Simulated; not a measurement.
# CoO: a scan of the volume, part 2 of 4

Aim, for CoO: follow energy and moments against volume.

DFT PBE+U, scalar-relativistic, plane waves, PAW.

## Step 4: V/V0 = 0.92, start: antiferromagnetic, doubled cell, propagation vector (0, 0, 1/2)

File input.yaml:

```yaml
crystal:
  lattice:
    - [2.5883032854, 0.0, 0.0]
    - [0.0, 2.5883032854, 0.0]
    - [0.0, 0.0, 5.1766065708]
  atoms:
    - { symbol: Co, position: [0.0, 1.0, 1.0], spin: 3.0 }
    - { symbol: O, position: [0.5, 0.5, 0.25] }
    - { symbol: Co, position: [0.0, 1.0, 0.5], spin: -3.0 }
    - { symbol: O, position: [0.5, 0.5, 0.75] }
basis:
  ecutwfc: 420
kpoints:
  mp_grid: { grid: [10, 10, 5] }
hamiltonian:
  xc: pbe
  hubbard: { sites: [{ species: Co, l: d, u_eff: 3.32 }] }
scf:
  occupations: { method: gaussian, width: 0.02 }
output:
  forces: true
  stress: true
  eigenvalues: true
  populations: true
magnetization:
  spin_polarized: true
```

Command:

```bash
$ dft run input.yaml --threads 1 --pin off --max-ram 2560MiB --backend cpu --events-out ev --progress --plain --runs-dir out
```

The log of the run:

```text
Warning: RAYON_NUM_THREADS=1 ignored (pool sized by the plan → 1); use --threads N
Co: projections on atomic orbitals take those of the free atom [Ne] 3s2 3p6 3d7 4s2, of charge +0.00 (hamiltonian.pseudopotentials.projection_atoms); the dataset's partial waves leave at most 1.4e-6 of an orbital's norm unspanned inside its sphere
O: projections on atomic orbitals take those of the free atom [He] 2s2 2p4, of charge +0.00 (hamiltonian.pseudopotentials.projection_atoms); the dataset's partial waves leave at most 1.9e-8 of an orbital's norm unspanned inside its sphere
Engine: dft, x86_64-unknown-linux-gnu
Pseudopotentials: kind: paw
Pseudopotential: Co, paw, valence charge 17, recommended cutoff 420 eV (normal), Co.paw
Pseudopotential: O, paw, valence charge 6, recommended cutoff 420 eV (normal), O.paw
Functional definition: PBE
  parameter kappa = 0.804
  parameter beta = 0.06672455060314922
  exchange = pbe_x(kappa = kappa, mu = beta*pi^2/3)
  correlation = pbe_c(beta = beta)
Crystal: 4 atoms, lattice volume = 34.680 Å³
Basis set: ecut = 420 eV, 677 PW (Γ), exchange–correlation on 36×36×72 points (8 copies of the dense FFT grid, shifted against one another)
Bands: 32, of which v1, the nominal top of the filled ones, is band 23 counted from 1 (22 counted from 0)
Symmetry: 16 space group operations
Space group: P4/mmm (ITA 123), of the structure as read, at distance tolerance 3.3e-5 Å
Magnetic group: BNS 123.348 (UNI 1008), of the structure as read, at distance tolerance 3.3e-5 Å
k-points: 63 of 500
Non-local potential: Co, projectors of the file, l = 0: 3, l = 1: 2, l = 2: 3, l = 3: 1
Non-local potential: O, projectors of the file, l = 0: 2, l = 1: 2, l = 2: 1
PAW form: soft (Blöchl's): semilocal exchange-correlation on the pseudo side does not see the compensation charge
PAW one-centre angular grid: Co, 590 points (default); XC on 64 Gauss nodes
PAW one-centre angular grid: O, 110 points (default); XC on 64 Gauss nodes
Initial density: superposition of atomic densities (chi_scale 0.1, normalization cell, long waves kept (reshape's long-wave potential 0.00 eV rms))
Starting moments: Σ|m| = 6 μB on 2 of 4 sites
Starting magnetic order: antiferromagnet; a translation exchanges its spin sublattices: spin-degenerate at every k-point
Initial wavefunctions: pseudopotential atomic-orbital guess
Functional: x = pbe(κ = 0.804, μ = 0.2195149727645171), c = pbe(β = 0.06672455060314922)
SCF iter   1: F=—  HF=-11384.852282 eV  |F-HF|=—  |Δ(HF+E_count)|=         —  Δρ=3.50e-1 (↑3.50e-1 ↓3.50e-1)  dr2=9.76e1  dr2_m=1.28e1  M=0.000 μB ∫|m|=2.021 μB  β_m=0.30  ethr=3.10e-3  ⟨swp⟩=5.0  Hψ=7227  notcnv=0  defer=1
preconditioner: auto → Kerker (q_TF=auto, 2.860 Å⁻¹)  [metal: Δε(μ)=0.019 eV  Ē_g=13.397 eV  σ=0.020 eV  W_gap=0.47  n_scr=16 (ndim 8)  ℏωp=34.5 eV  f_vac=0.000  D(μ)=4.15/eV (n_scr^D=54)]
spin=Collinear: Kerker preconditioning applied to the charge; magnetization (m = ρ↑ − ρ↓) channel mixes plain (no charge-response kernel on spin).
SCF iter   2: F=—  HF=-11379.664189 eV  |F-HF|=—  |Δ(HF+E_count)|=    5.19e0  Δρ=1.21e-1 (↑1.21e-1 ↓1.21e-1)  dr2=7.45e0  dr2_m=1.13e0  M=0.000 μB ∫|m|=5.301 μB  β_m=1.00  ethr=3.10e-3  ⟨swp⟩=3.1  Hψ=5048  notcnv=0  defer=203
SCF iter   3: F=—  HF=-11378.905852 eV  |F-HF|=—  |Δ(HF+E_count)|=   7.58e-1  Δρ=5.67e-2 (↑5.67e-2 ↓5.67e-2)  dr2=1.44e0  dr2_m=9.86e-2  M=0.000 μB ∫|m|=5.216 μB  β_m=0.30  ethr=3.10e-3  ⟨swp⟩=2.9  Hψ=4479  notcnv=0  defer=196
SCF iter   4: F=—  HF=-11380.116456 eV  |F-HF|=—  |Δ(HF+E_count)|=    1.21e0  Δρ=3.30e-2 (↑3.30e-2 ↓3.30e-2)  dr2=6.46e-1  dr2_m=1.31e-1  M=0.000 μB ∫|m|=4.957 μB  β_m=0.30  ethr=3.10e-3  ⟨swp⟩=2.7  Hψ=3835  notcnv=0  defer=179
Mixer restart at iter 4: flushing history
spin-set hold released at iteration 4 (site moments contracting): the magnetisation degrees of freedom join the quasi-Newton model from the next iteration; the mixer history was flushed
SCF iter   5: F=—  HF=-11380.593693 eV  |F-HF|=—  |Δ(HF+E_count)|=   4.77e-1  Δρ=1.75e-2 (↑1.75e-2 ↓1.75e-2)  dr2=8.16e-2  dr2_m=4.38e-2  M=0.000 μB ∫|m|=5.210 μB  β_m=0.44  ethr=1.41e-3  ⟨swp⟩=2.3  Hψ=3151  notcnv=0  defer=172
SCF iter   6: F=—  HF=-11381.099488 eV  |F-HF|=—  |Δ(HF+E_count)|=   5.06e-1  Δρ=1.34e-2 (↑1.34e-2 ↓1.34e-2)  dr2=7.65e-2  dr2_m=2.54e-2  M=0.000 μB ∫|m|=5.279 μB  β_m=0.72  ethr=1.77e-4  ⟨swp⟩=2.5  Hψ=3156  notcnv=0  defer=172
SCF iter   7: F=—  HF=-11381.383167 eV  |F-HF|=—  |Δ(HF+E_count)|=   2.84e-1  Δρ=5.72e-3 (↑5.72e-3 ↓5.72e-3)  dr2=3.21e-2  dr2_m=2.96e-3  M=0.000 μB ∫|m|=5.363 μB  β_m=0.76  ethr=1.66e-4  ⟨swp⟩=2.4  Hψ=4309  notcnv=0  defer=169
SCF iter   8: F=—  HF=-11381.377048 eV  |F-HF|=—  |Δ(HF+E_count)|=   6.12e-3  Δρ=1.49e-3 (↑1.49e-3 ↓1.49e-3)  dr2=1.98e-3  dr2_m=3.02e-4  M=0.000 μB ∫|m|=5.343 μB  β_m=0.79  ethr=6.97e-5  ⟨swp⟩=2.0  Hψ=2871  notcnv=0  defer=169
SCF iter   9: F=—  HF=-11381.376858 eV  |F-HF|=—  |Δ(HF+E_count)|=   1.90e-4  Δρ=6.12e-4 (↑6.12e-4 ↓6.12e-4)  dr2=1.87e-4  dr2_m=7.78e-6  M=0.000 μB ∫|m|=5.336 μB  β_m=0.90  ethr=4.31e-6  ⟨swp⟩=2.0  Hψ=2894  notcnv=0  defer=169
SCF iter  10: F=—  HF=-11381.376876 eV  |F-HF|=—  |Δ(HF+E_count)|=   1.81e-5  Δρ=2.62e-4 (↑2.62e-4 ↓2.62e-4)  dr2=3.65e-5  dr2_m=9.42e-6  M=0.000 μB ∫|m|=5.336 μB  β_m=0.81  ethr=4.07e-7  ⟨swp⟩=3.0  Hψ=3247  notcnv=0  defer=169
SCF iter  11: F=—  HF=-11381.376871 eV  |F-HF|=—  |Δ(HF+E_count)|=   5.10e-6  Δρ=6.66e-5 (↑6.66e-5 ↓6.66e-5)  dr2=1.05e-6  dr2_m=9.96e-7  M=0.000 μB ∫|m|=5.337 μB  β_m=0.90  ethr=7.94e-8  ⟨swp⟩=2.1  Hψ=2494  notcnv=0  defer=169
SCF iter  12: F=-11381.376871 eV  HF=-11381.376871 eV  |F-HF|=4.93e-9  |Δ(HF+E_count)|=   3.31e-7  Δρ=4.96e-6 (↑4.96e-6 ↓4.96e-6)  dr2=1.45e-8  dr2_m=4.35e-9  M=0.000 μB ∫|m|=5.337 μB  ethr=2.17e-10  ⟨swp⟩=8.6  Hψ=9294  notcnv=0
SCF 1 converged in 12 iterations: F = -11381.376871 eV  dr2 = 1.45e-8
SCF converged after 12 iterations
Magnetization: 0.0000 μB (23.0000 up, 23.0000 down)
Absolute magnetization: 5.3329 μB (∫|ρ↑−ρ↓|, with the PAW one-centre terms)
Spin contamination: 2.8474 ħ² per cell (⟨S²⟩ above its minimum at these occupations)
Per-site moments (μB) at R_I (Å): [(2.5063576850861184, 0.9246337641152386), (-5.1117757234289e-16, 0.9246337641152386), (-2.5063576850861184, 0.9246337641152386), (5.242201923067212e-16, 0.9246337641152386)]
Free energy (F): -11381.376871 eV
Harris-Foulkes:  -11381.376871 eV  (|F-HF|=4.93e-9)
Internal energy: -11381.376871 eV  (E = F + TS)
E sigma→0 (E₀):  -11381.376871 eV
Fermi energy:    16.013083 eV
--- Per-component energies (eV) ---
  E_band       = -548.208173
  E_kinetic    = 1238.689281
  E_local      = -6447.343789  (includes V_loc(G=0)·N_el)
  E_nonlocal   = 1028.841065
  E_hartree    = 2650.691736
  E_xc         = -459.240052
  E_vxc        = -590.279318  (∫ρ·V_xc dr)
  E_hubbard    = 1.442280  (on-site DFT+U / exact-exchange correction)
  E_vhub       = -21.574667  (the Hubbard potential's part of the band-sum identity)
  E_paw        = -3354.237645  (= ΣΔE_a)
  E_vpaw       = -1057.935632  (= ΣTr[D̂ρ^β])
  E_aug_tail   = 0.005325  (compensation charges beyond the density's cutoff)
  E_ewald      = -6040.225072
  E_smearing   = -0.000000  (= −TS)
  E_closure    = 0.000000  (closes the sum)
  Σ components = -11381.376871   (vs F -11381.376871, Δ=0.00e0)
--- Forces (eV/Å), atoms counted from 1 ---
  atom   1  Co    -0.00000000     0.00000000     0.00000000
  atom   2  O      0.00000000     0.00000000    -0.00000000
  atom   3  Co     0.00000000     0.00000000     0.00000000
  atom   4  O      0.00000000    -0.00000000     0.00000000
  max |Σ_I F_I| component: 2.52e-29 eV/Å
--- Stress (GPa, compression-positive) ---
       13.373941       0.000000       0.000000
        0.000000      13.373941       0.000000
        0.000000       0.000000      15.259063
  P = ⅓ Tr σ = 14.0023 GPa (140.023 kbar)
--- Band table (eV; the first three rows and the last of 126) ---
  k-point 0 ↑: bands = ["-81.4131", "-78.2988", "-44.7098", "-44.6297", "-44.6297", "-41.6495", "-41.5800", "-41.5800", "-4.3280", "-2.9108", "6.9583", "10.1074", "10.3018", "10.3018", "10.4530", "11.2690", "11.4259", "13.5054", "13.5074", "13.5074", "13.9493", "14.3331", "14.3331", "17.0406", "17.7769", "18.2621", "18.2621", "22.3687", "24.6822", "31.6321", "31.6339", "32.3079"]
  k-point 1 ↑: bands = ["-81.4128", "-78.2986", "-44.7096", "-44.6297", "-44.6297", "-41.6502", "-41.5801", "-41.5801", "-4.2152", "-3.0765", "7.3412", "10.1162", "10.3135", "10.3135", "10.3437", "11.2691", "11.4146", "12.9015", "13.4105", "13.4105", "13.7816", "14.4399", "14.4399", "17.7456", "17.7767", "18.2258", "18.2258", "21.5598", "25.7893", "31.0766", "31.6696", "32.2160"]
  k-point 2 ↑: bands = ["-81.4124", "-78.2982", "-44.7094", "-44.6297", "-44.6297", "-41.6513", "-41.5802", "-41.5802", "-3.9025", "-3.4717", "8.3389", "9.6450", "10.1306", "10.3326", "10.3326", "11.2692", "11.3960", "12.3731", "13.2840", "13.2840", "13.4252", "14.5832", "14.5832", "17.7763", "18.1657", "18.1657", "19.0100", "20.3327", "27.7106", "29.6231", "31.7691", "32.0356"]
  k-point 62 ↓: bands = ["-81.3912", "-78.2748", "-44.7252", "-44.7252", "-44.6879", "-41.6913", "-41.6913", "-41.6270", "-1.9011", "-1.5230", "8.1286", "8.1286", "8.9587", "9.7393", "9.7393", "11.4978", "11.7545", "12.8703", "13.0265", "13.0265", "13.0948", "14.4776", "14.7507", "17.6943", "17.6943", "18.2725", "21.9639", "22.5332", "24.5426", "24.5426", "25.9934", "25.9934"]
Occupation matrices written to <dir>
--- Löwdin populations: 4 sites ---
  site symbol       q [e]    m [muB]
     0     Co     15.8878     2.5447
     1      O      6.9802     0.0000
     2     Co     15.8878    -2.5447
     3      O      6.9802     0.0000
  spilling = 0.005737 (of n_electrons = 46.000000)
```

Run time: 3.4 s. Hardware: 1 thread of AMD EPYC 9R45 (Zen 5), shared host; peak memory 0.5 GiB.

This run gives -2845.3442 eV/atom at zero smearing, pressure 14.00 GPa and a gap of 2.06 eV on the mesh. Site moments in spheres: Co +2.51, Co -2.51 μB; cell moment 0.00 μB.

## Step 5: V/V0 = 0.96, start: antiferromagnetic, doubled cell, propagation vector (0, 0, 1/2)

input.yaml: that of step 4 with these lines changed.

```diff
@@ -2,5 +2,5 @@
   lattice:
-    - [2.5883032854, 0.0, 0.0]
-    - [0.0, 2.5883032854, 0.0]
-    - [0.0, 0.0, 5.1766065708]
+    - [2.6252840429, 0.0, 0.0]
+    - [0.0, 2.6252840429, 0.0]
+    - [0.0, 0.0, 5.2505680858]
   atoms:
```

Command:

```bash
$ dft run input.yaml --threads 1 --pin off --max-ram 2560MiB --backend cpu --events-out ev --progress --plain --runs-dir out
```

The log of the run:

```text
Warning: RAYON_NUM_THREADS=1 ignored (pool sized by the plan → 1); use --threads N
Co: projections on atomic orbitals take those of the free atom [Ne] 3s2 3p6 3d7 4s2, of charge +0.00 (hamiltonian.pseudopotentials.projection_atoms); the dataset's partial waves leave at most 1.4e-6 of an orbital's norm unspanned inside its sphere
O: projections on atomic orbitals take those of the free atom [He] 2s2 2p4, of charge +0.00 (hamiltonian.pseudopotentials.projection_atoms); the dataset's partial waves leave at most 1.9e-8 of an orbital's norm unspanned inside its sphere
[... 9 set-up lines as earlier in the session ...]
Crystal: 4 atoms, lattice volume = 36.188 Å³
Basis set: ecut = 420 eV, 701 PW (Γ), exchange–correlation on 36×36×72 points (8 copies of the dense FFT grid, shifted against one another)
Bands: 32, of which v1, the nominal top of the filled ones, is band 23 counted from 1 (22 counted from 0)
[... 2 set-up lines as earlier in the session ...]
Magnetic group: BNS 123.348 (UNI 1008), of the structure as read, at distance tolerance 3.3e-5 Å
k-points: 63 of 500
[... 6 set-up lines as earlier in the session ...]
Starting moments: Σ|m| = 6 μB on 2 of 4 sites
Starting magnetic order: antiferromagnet; a translation exchanges its spin sublattices: spin-degenerate at every k-point
[... 2 set-up lines as earlier in the session ...]
SCF iter   1: F=—  HF=-11385.519499 eV  |F-HF|=—  |Δ(HF+E_count)|=         —  Δρ=3.61e-1 (↑3.61e-1 ↓3.61e-1)  dr2=1.10e2  dr2_m=1.43e1  M=0.000 μB ∫|m|=1.848 μB  β_m=0.30  ethr=3.10e-3  ⟨swp⟩=5.0  Hψ=7211  notcnv=0
preconditioner: auto → Kerker (q_TF=auto, 2.840 Å⁻¹)  [metal: Δε(μ)=0.016 eV  Ē_g=13.077 eV  σ=0.020 eV  W_gap=0.43  n_scr=16 (ndim 8)  ℏωp=33.8 eV  f_vac=0.000  D(μ)=4.01/eV (n_scr^D=54)]
spin=Collinear: Kerker preconditioning applied to the charge; magnetization (m = ρ↑ − ρ↓) channel mixes plain (no charge-response kernel on spin).
SCF iter   2: F=—  HF=-11380.049567 eV  |F-HF|=—  |Δ(HF+E_count)|=    5.47e0  Δρ=1.33e-1 (↑1.33e-1 ↓1.33e-1)  dr2=9.92e0  dr2_m=1.40e0  M=0.000 μB ∫|m|=5.404 μB  β_m=1.00  ethr=3.10e-3  ⟨swp⟩=3.1  Hψ=5084  notcnv=0  defer=199
SCF iter   3: F=—  HF=-11378.893306 eV  |F-HF|=—  |Δ(HF+E_count)|=    1.16e0  Δρ=6.10e-2 (↑6.10e-2 ↓6.10e-2)  dr2=1.92e0  dr2_m=1.13e-1  M=0.000 μB ∫|m|=5.291 μB  β_m=0.30  ethr=3.10e-3  ⟨swp⟩=2.9  Hψ=4483  notcnv=0  defer=196
SCF iter   4: F=—  HF=-11380.109085 eV  |F-HF|=—  |Δ(HF+E_count)|=    1.22e0  Δρ=3.29e-2 (↑3.29e-2 ↓3.29e-2)  dr2=5.78e-1  dr2_m=1.57e-1  M=0.000 μB ∫|m|=5.002 μB  β_m=0.30  ethr=3.10e-3  ⟨swp⟩=2.4  Hψ=4271  notcnv=0  defer=182
Mixer restart at iter 4: flushing history
spin-set hold released at iteration 4 (site moments contracting): the magnetisation degrees of freedom join the quasi-Newton model from the next iteration; the mixer history was flushed
SCF iter   5: F=—  HF=-11380.643434 eV  |F-HF|=—  |Δ(HF+E_count)|=   5.34e-1  Δρ=1.83e-2 (↑1.83e-2 ↓1.83e-2)  dr2=1.04e-1  dr2_m=4.28e-2  M=0.000 μB ∫|m|=5.252 μB  β_m=0.46  ethr=1.26e-3  ⟨swp⟩=2.1  Hψ=2982  notcnv=0  defer=172
SCF iter   6: F=—  HF=-11381.189456 eV  |F-HF|=—  |Δ(HF+E_count)|=   5.46e-1  Δρ=1.30e-2 (↑1.30e-2 ↓1.30e-2)  dr2=8.02e-2  dr2_m=2.14e-2  M=0.000 μB ∫|m|=5.318 μB  β_m=0.73  ethr=2.26e-4  ⟨swp⟩=2.5  Hψ=3145  notcnv=0  defer=172
SCF iter   7: F=—  HF=-11381.469804 eV  |F-HF|=—  |Δ(HF+E_count)|=   2.80e-1  Δρ=5.95e-3 (↑5.95e-3 ↓5.95e-3)  dr2=3.71e-2  dr2_m=3.15e-3  M=0.000 μB ∫|m|=5.400 μB  β_m=0.76  ethr=1.74e-4  ⟨swp⟩=2.3  Hψ=4304  notcnv=0  defer=172
SCF iter   8: F=—  HF=-11381.462804 eV  |F-HF|=—  |Δ(HF+E_count)|=   7.00e-3  Δρ=1.53e-3 (↑1.53e-3 ↓1.53e-3)  dr2=2.34e-3  dr2_m=3.26e-4  M=0.000 μB ∫|m|=5.379 μB  β_m=0.79  ethr=8.07e-5  ⟨swp⟩=2.0  Hψ=2861  notcnv=0  defer=172
SCF iter   9: F=—  HF=-11381.462560 eV  |F-HF|=—  |Δ(HF+E_count)|=   2.43e-4  Δρ=5.75e-4 (↑5.75e-4 ↓5.75e-4)  dr2=1.74e-4  dr2_m=4.86e-6  M=0.000 μB ∫|m|=5.372 μB  β_m=0.89  ethr=5.08e-6  ⟨swp⟩=2.0  Hψ=2864  notcnv=0  defer=172
SCF iter  10: F=—  HF=-11381.462588 eV  |F-HF|=—  |Δ(HF+E_count)|=   2.82e-5  Δρ=2.94e-4 (↑2.94e-4 ↓2.94e-4)  dr2=5.09e-5  dr2_m=1.26e-5  M=0.000 μB ∫|m|=5.372 μB  β_m=0.80  ethr=3.78e-7  ⟨swp⟩=2.5  Hψ=2920  notcnv=0  defer=172
SCF iter  11: F=—  HF=-11381.462581 eV  |F-HF|=—  |Δ(HF+E_count)|=   7.09e-6  Δρ=7.42e-5 (↑7.42e-5 ↓7.42e-5)  dr2=1.48e-6  dr2_m=1.29e-6  M=0.000 μB ∫|m|=5.372 μB  β_m=0.90  ethr=1.11e-7  ⟨swp⟩=2.1  Hψ=2539  notcnv=0  defer=172
SCF iter  12: F=-11381.462582 eV  HF=-11381.462582 eV  |F-HF|=1.11e-9  |Δ(HF+E_count)|=   4.23e-7  Δρ=4.62e-6 (↑4.62e-6 ↓4.62e-6)  dr2=1.33e-8  dr2_m=3.18e-9  M=0.000 μB ∫|m|=5.372 μB  ethr=2.17e-10  ⟨swp⟩=8.5  Hψ=9528  notcnv=0
SCF 1 converged in 12 iterations: F = -11381.462582 eV  dr2 = 1.33e-8
SCF converged after 12 iterations
Magnetization: 0.0000 μB (23.0000 up, 23.0000 down)
Absolute magnetization: 5.3684 μB (∫|ρ↑−ρ↓|, with the PAW one-centre terms)
Spin contamination: 2.8639 ħ² per cell (⟨S²⟩ above its minimum at these occupations)
Per-site moments (μB) at R_I (Å): [(2.529484213190954, 0.937844602736793), (-5.386918012488755e-16, 0.937844602736793), (-2.529484213190954, 0.937844602736793), (5.513600824527533e-16, 0.937844602736793)]
Free energy (F): -11381.462582 eV
Harris-Foulkes:  -11381.462582 eV  (|F-HF|=1.11e-9)
Internal energy: -11381.462582 eV  (E = F + TS)
E sigma→0 (E₀):  -11381.462582 eV
Fermi energy:    14.982077 eV
--- Per-component energies (eV) ---
  E_band       = -585.637720
  E_kinetic    = 1234.927770
  E_local      = -6576.574896  (includes V_loc(G=0)·N_el)
  E_nonlocal   = 1027.960166
  E_hartree    = 2697.531934
  E_xc         = -458.126118
  E_vxc        = -588.727552  (∫ρ·V_xc dr)
  E_hubbard    = 1.383779  (on-site DFT+U / exact-exchange correction)
  E_vhub       = -21.648661  (the Hubbard potential's part of the band-sum identity)
  E_paw        = -3353.430326  (= ΣΔE_a)
  E_vpaw       = -1056.648703  (= ΣTr[D̂ρ^β])
  E_aug_tail   = 0.005256  (compensation charges beyond the density's cutoff)
  E_ewald      = -5955.140146
  E_smearing   = -0.000000  (= −TS)
  E_closure    = -0.000000  (closes the sum)
  Σ components = -11381.462582   (vs F -11381.462582, Δ=0.00e0)
--- Forces (eV/Å), atoms counted from 1 ---
  atom   1  Co    -0.00000000     0.00000000     0.00000000
  atom   2  O      0.00000000     0.00000000    -0.00000000
  atom   3  Co     0.00000000     0.00000000     0.00000000
  atom   4  O      0.00000000     0.00000000     0.00000000
  max |Σ_I F_I| component: 9.47e-30 eV/Å
--- Stress (GPa, compression-positive) ---
        4.083188       0.000000       0.000000
        0.000000       4.083188       0.000000
        0.000000       0.000000       5.693630
  P = ⅓ Tr σ = 4.6200 GPa (46.200 kbar)
--- Band table (eV; the first three rows and the last of 126) ---
  k-point 0 ↑: bands = ["-82.3308", "-79.1997", "-45.6205", "-45.5520", "-45.5520", "-42.5447", "-42.4857", "-42.4857", "-4.8172", "-3.5117", "6.4427", "9.3214", "9.4665", "9.4665", "9.6804", "10.3155", "10.6459", "12.7616", "12.7638", "12.7638", "12.9964", "13.5023", "13.5023", "15.8361", "16.8645", "17.3105", "17.3105", "21.1746", "23.3622", "30.4562", "30.4579", "31.3195"]
  k-point 1 ↑: bands = ["-82.3306", "-79.1996", "-45.6204", "-45.5520", "-45.5520", "-42.5452", "-42.4857", "-42.4857", "-4.7123", "-3.6624", "6.8019", "9.3286", "9.4753", "9.4753", "9.5934", "10.3155", "10.6365", "12.1061", "12.6769", "12.6769", "12.8561", "13.5993", "13.5993", "16.5613", "16.8643", "17.2776", "17.2776", "20.3536", "24.4741", "29.8381", "30.5055", "31.1945"]
  k-point 2 ↑: bands = ["-82.3302", "-79.1992", "-45.6202", "-45.5520", "-45.5520", "-42.5461", "-42.4857", "-42.4857", "-4.4220", "-4.0243", "7.7375", "8.9783", "9.3405", "9.4898", "9.4898", "10.3156", "10.6211", "11.5125", "12.5365", "12.5639", "12.5639", "13.7300", "13.7300", "16.8641", "17.2239", "17.2239", "17.8213", "19.1299", "26.3874", "28.3163", "30.6415", "30.9480"]
  k-point 62 ↓: bands = ["-82.3129", "-79.1801", "-45.6330", "-45.6330", "-45.6025", "-42.5804", "-42.5804", "-42.5259", "-2.5655", "-2.2231", "7.5052", "7.5052", "8.2266", "9.1837", "9.1837", "10.6231", "11.0924", "11.8797", "12.1462", "12.1462", "12.2054", "13.4910", "13.8460", "16.7883", "16.7883", "17.3072", "20.8217", "21.4142", "23.4249", "23.4249", "24.8007", "24.8007"]
Occupation matrices written to <dir>
--- Löwdin populations: 4 sites ---
  site symbol       q [e]    m [muB]
     0     Co     15.8813     2.5673
     1      O      6.9845     0.0000
     2     Co     15.8813    -2.5673
     3      O      6.9845     0.0000
  spilling = 0.005833 (of n_electrons = 46.000000)
```

It took 3.4 s on 1 thread of AMD EPYC 9R45 (Zen 5), shared host; peak memory 0.5 GiB.

Read-out: -2845.3656 eV/atom at zero smearing, pressure 4.62 GPa and a gap of 1.71 eV on the mesh. Site moments in spheres: Co +2.53, Co -2.53 μB; cell moment 0.00 μB.

[end of part 2 of 4]
